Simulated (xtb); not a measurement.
# CuPH3Cl (SMILES [PH3]->[Cu][Cl]), step by step, part 2 of 2

xtb 6.7.1 later snapshot.

## (5) The harmonic vibrations at GFN1-xTB (H4 given mass 3.01605 u) (run 4)

Input file detailed.inp:

```
$hess
   isotope: 4,3.01605
$end
```

Input file mol.xyz:

```xyz
6
Cu(PH3)Cl
Cu    -0.00283     0.00076    -1.49897
P      0.00144     0.00010     0.73604
H     -1.15525    -0.21803     1.44158
H      0.39325     1.11133     1.43957
H      0.77024    -0.89440     1.43756
Cl    -0.00685     0.00022    -3.55578
```

The run is started by

```bash
$ xtb mol.xyz --input detailed.inp --hess --gfn 1 > run.log
```

Output, cut to the lines that bear on the results:

```text
* xtb version 6.7.1
[...]
          :  # basis functions                  36          :
[...]
          :  # electrons                        26          :
[...]
          :  Hamiltonian                  GFN1-xTB          :
[...]
          :  net charge                          0          :
          :  unpaired electrons                  0          :
[...]
   *** convergence criteria satisfied after 9 iterations ***
[...]
         ::                     SUMMARY                     ::
         :::::::::::::::::::::::::::::::::::::::::::::::::::::
         :: total energy             -13.070015097851 Eh    ::
         :: gradient norm              0.000023451382 Eh/a0 ::
         :: HOMO-LUMO gap              4.109603299983 eV    ::
         ::.................................................::
         :: SCC energy               -13.112187118840 Eh    ::
         :: -> electrostatic           0.016636862260 Eh    ::
         :: repulsion energy           0.044073575786 Eh    ::
         :: dispersion energy         -0.001901554797 Eh    ::
         :: halogen bond corr.         0.000000000000 Eh    ::
         :: add. restraining           0.000000000000 Eh    ::
         :: total charge              -0.000000000000 e     ::
         :::::::::::::::::::::::::::::::::::::::::::::::::::::
[...]
        13        2.0000           -0.4099940             -11.1565 (HOMO)
        14                         -0.2589686              -7.0469 (LUMO)
[...]
 projected vibrational frequencies (cm⁻¹)
eigval :       -0.00    -0.00     0.00     0.00     0.00     0.00
eigval :       59.22    60.46   241.72   283.91   316.10   441.72
eigval :      926.93   952.17  1140.48  1455.46  2429.98  2462.75
 reduced masses (amu)
    1:      4.04    2:     10.81    3:     12.59    4:     10.15    5:      3.38    6:      7.26
    7:     11.19    8:      9.55    9:      3.31   10:      6.40   11:      1.34   12:     32.28
   13:      1.28   14:      1.23   15:      1.04   16:      3.24   17:      1.03   18:      1.04
 IR intensities (km·mol⁻¹)
[...]
          | TOTAL ENERGY              -13.070015097852 Eh   |
          | TOTAL ENTHALPY            -13.038341020881 Eh   |
          | TOTAL FREE ENERGY         -13.075183385735 Eh   |
          | GRADIENT NORM               0.000023440632 Eh/α |
[...]
```

Standard error:

```text
normal termination of xtb
```

It took 0.27 s on 1 thread of Arm Neoverse N1, shared host.

## (6) The harmonic vibrations at GFN1-xTB (H4, H5 given mass 2.0141 u) (run 5)

Input file .CHRG:

```
0
```

Input file .UHF:

```
0
```

Input file detailed.inp:

```
$hess
   isotope: 4,2.0141
   isotope: 5,2.0141
$end
```

Input file start.xyz:

```xyz
6
start
Cu    -0.00282600     0.00076400    -1.49897400
P      0.00144300     0.00009700     0.73604200
H     -1.15525000    -0.21803200     1.44157600
H      0.39325200     1.11133400     1.43957100
H      0.77023900    -0.89440500     1.43755800
Cl    -0.00684800     0.00022200    -3.55578400
```

The run is started by

```bash
$ xtb start.xyz --hess --input detailed.inp --gfn 1 -P 1 > out.txt
```

Output, cut to the lines that bear on the results:

```text
* xtb version 6.7.1
[...]
          :  # basis functions                  36          :
[...]
          :  # electrons                        26          :
[...]
          :  Hamiltonian                  GFN1-xTB          :
[...]
          :  net charge                          0          :
          :  unpaired electrons                  0          :
[...]
   *** convergence criteria satisfied after 9 iterations ***
[...]
         ::                     SUMMARY                     ::
         :::::::::::::::::::::::::::::::::::::::::::::::::::::
         :: total energy             -13.070015097643 Eh    ::
         :: gradient norm              0.000023695725 Eh/a0 ::
         :: HOMO-LUMO gap              4.109599957742 eV    ::
         ::.................................................::
         :: SCC energy               -13.112186781494 Eh    ::
         :: -> electrostatic           0.016636891555 Eh    ::
         :: repulsion energy           0.044073237455 Eh    ::
         :: dispersion energy         -0.001901553604 Eh    ::
         :: halogen bond corr.         0.000000000000 Eh    ::
         :: add. restraining           0.000000000000 Eh    ::
         :: total charge               0.000000000000 e     ::
         :::::::::::::::::::::::::::::::::::::::::::::::::::::
[...]
        13        2.0000           -0.4099939             -11.1565 (HOMO)
        14                         -0.2589687              -7.0469 (LUMO)
[...]
 projected vibrational frequencies (cm⁻¹)
eigval :       -0.00    -0.00     0.00     0.00     0.00     0.00
eigval :       59.52    59.83   260.90   270.43   293.16   441.34
eigval :      815.04   976.15  1011.00  1740.12  1771.05  2446.64
 reduced masses (amu)
    1:     22.50    2:      2.33    3:     24.92    4:      6.63    5:      4.47    6:     20.11
    7:     10.76    8:     10.94    9:      2.29   10:      5.60   11:      2.24   12:     32.81
   13:      2.15   14:      1.27   15:      1.23   16:      2.11   17:      2.14   18:      1.04
 IR intensities (km·mol⁻¹)
[...]
          | TOTAL ENERGY              -13.070015097643 Eh   |
          | TOTAL ENTHALPY            -13.039713270715 Eh   |
          | TOTAL FREE ENERGY         -13.076645809474 Eh   |
          | GRADIENT NORM               0.000023684347 Eh/α |
[...]
```

Standard error:

```text
normal termination of xtb
```

It also wrote vibspectrum:

```text
$vibrational spectrum
#  mode     symmetry     wave number   IR intensity    selection rules
#                         cm**(-1)      (km*mol⁻¹)        IR
     1                      -0.00         0.00000          -
     2                      -0.00         0.00000          -
     3                       0.00         0.00000          -
     4                       0.00         0.00000          -
     5                       0.00         0.00000          -
     6                       0.00         0.00000          -
     7        a             59.52         1.04035         YES
     8        a             59.83         1.05040         YES
     9        a            260.90        10.76963         YES
    10        a            270.43        13.09129         YES
    11        a            293.16        15.56155         YES
    12        a            441.34        42.51171         YES
    13        a            815.04        54.09136         YES
    14        a            976.15       100.73318         YES
    15        a           1011.00        13.86029         YES
    16        a           1740.12       144.25068         YES
    17        a           1771.05       159.40391         YES
    18        a           2446.64       287.89064         YES
$end
```

Run time: 0.27 s. Hardware: 1 thread of Arm Neoverse N1, shared host.

## (7) Summary of results

The summary covers parts 1 to 2.

```
                                    quantity         value
    run 1, GFN1-xTB: total energy at the end  -13.07002 Eh
              run 1, GFN1-xTB: dipole moment        8.57 D
                run 1, GFN1-xTB: HOMO energy     -11.16 eV
                run 1, GFN1-xTB: LUMO energy      -7.05 eV
              run 1, GFN1-xTB: HOMO–LUMO gap       4.11 eV
          run 1, GFN1-xTB: dispersion energy  -4.99 kJ/mol
 run 2, GFN1-xTB: lowest harmonic wavenumber       61 cm⁻¹
run 2, GFN1-xTB: highest harmonic wavenumber     2463 cm⁻¹
          run 2, GFN1-xTB: zero-point energy   73.4 kJ/mol
 run 3, GFN1-xTB: lowest harmonic wavenumber       59 cm⁻¹
run 3, GFN1-xTB: highest harmonic wavenumber     1771 cm⁻¹
          run 3, GFN1-xTB: zero-point energy   54.2 kJ/mol
          run 4, GFN1-xTB: zero-point energy   64.4 kJ/mol
 run 5, GFN1-xTB: lowest harmonic wavenumber       60 cm⁻¹
run 5, GFN1-xTB: highest harmonic wavenumber     2447 cm⁻¹
          run 5, GFN1-xTB: zero-point energy   60.7 kJ/mol
```

The optimisation (run 1, GFN1-xTB) took 6 steps and changed the energy by -0.013 eV. Mulliken charges (run 1, GFN1-xTB) run from -0.36 on Cl6 to +0.09 on Cu1. All 12 modes (run 2, GFN1-xTB) are real, so the shape is a minimum at this level. All 12 modes (run 3, GFN1-xTB) are real, so the shape is a minimum at this level. Mulliken charges (run 3, GFN1-xTB) run from -0.36 on Cl6 to +0.09 on Cu1. All 12 modes (run 4, GFN1-xTB) are real, so the shape is a minimum at this level.
